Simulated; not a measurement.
# Sn2Ru: one candidate of a structure search, part 4 of 4

Where does this trial cell of Sn2Ru go when cell and atoms are let free?

DFT PBE, scalar-relativistic, plane waves, PAW. The steps go on from the part before.

## (7) What came out

What follows sums up all 4 parts. Changes of volume or cell count from the first structure of part 1.

```
                              quantity                                                                       value
symmetry at the end (tolerance 0.05 Å)                                                space group P6_3mc (No. 186)
                     conventional cell  a = 4.386 Å, b = 4.386 Å, c = 8.343 Å, α = 90.00°, β = 90.00°, γ = 120.00°
                                volume                                                               23.17 Å³/atom
     energy over the elements, grey Sn                                                               +0.13 eV/atom
                       gap on the mesh                                                                none (metal)
```

What this shows: The space group P6_3mc (No. 186) is kept, and the volume per atom grows by 3.0 % from the first guess. The formation energy is positive, so the separate elements lie lower. No finished test with a distortion of lower symmetry is shown, so the end may be a saddle point. Other magnetic orders were not searched.

Timing: 5 of the runs behind this (inputs of 6 atoms) took 3.2 to 96 s of wall time each (median 15 s), on one thread of AMD EPYC 9R45 (Zen 5). For example: PBE single point (2 runs), 3.2 to 14 s each; PBE cell relaxation (2 runs), 25 to 96 s each. This isn't a like-for-like benchmark. The hosts were shared, so the times are rough. The program was a development build.
